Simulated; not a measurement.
# MnAu: a line through a two-coordinate scan

Method: DFT PBE, scalar-relativistic, plane waves, PAW.

## (1) The starting structure

It takes space group P4/mmm (No. 123, tetragonal). Conventional cell: a = 3.206 Å, b = 3.206 Å, c = 3.236 Å, α = 90.00°, β = 90.00°, γ = 90.00°. Around Mn (site symmetry 4/mmm) lie 8 Au at 2.78 Å. Au (site symmetry 4/mmm) has 8 Mn at 2.78 Å as nearest neighbours.

Coordinates:

```xyz
2
Lattice="3.2056 0.0000 0.0000 0.0000 3.2056 0.0000 0.0000 0.0000 3.2360" Properties=species:S:1:pos:R:3 pbc="T T T"
Mn    1.6028    1.6028    1.6180
Au    0.0000    0.0000    0.0000
```

It goes back to a database entry, which need not be the stable form.

This cell was relaxed beforehand with the same method: volume 16.63 Å³/atom, gap on the mesh none (metal), site moments up to 3.9 μB.

## (2) What is varied

The energy is mapped over volume and a fixed ferromagnetic moment.

First coordinate, volume per atom: 5 values from 14.63 to 18.62 Å³. Second coordinate, total spin moment of the cell, held fixed: 7 values from 0.00 to 3.50 μB.

Nothing else is relaxed (shape and fractional coordinates fixed). Points are written as (first, second).

## (3) The run at (14.63 Å³, 0.00 μB)

The input, input.yaml:

```yaml
crystal:
  lattice:
    - [3.0718720324, 0.0, 0.0]
    - [0.0, 3.0718720324, 0.0]
    - [0.0, 0.0, 3.1009714376]
  atoms:
    - { symbol: Mn, position: [0.5, 0.5, 0.5] }
    - { symbol: Au, position: [0.0, 0.0, 0.0] }
basis:
  ecutwfc: 520.0
kpoints:
  mp_grid: { grid: [16, 16, 16] }
hamiltonian:
  xc: pbe
scf:
  occupations: { method: gaussian, width: 0.15 }
  lower_state_search: "off"
output:
  forces: true
  stress: true
  eigenvalues: true
```

The run is started by

```console
dft run input.yaml --threads 2 --pin off --max-ram 4096MiB --backend cpu --events-out ev --progress --plain --runs-dir out
```

**Question.** How long does this run take on 2 threads of Intel Xeon Platinum 8375C at 2.90GHz (Ice Lake), shared host, and how much memory does it need?

About 5.3 s, with a peak of 0.6 GiB.
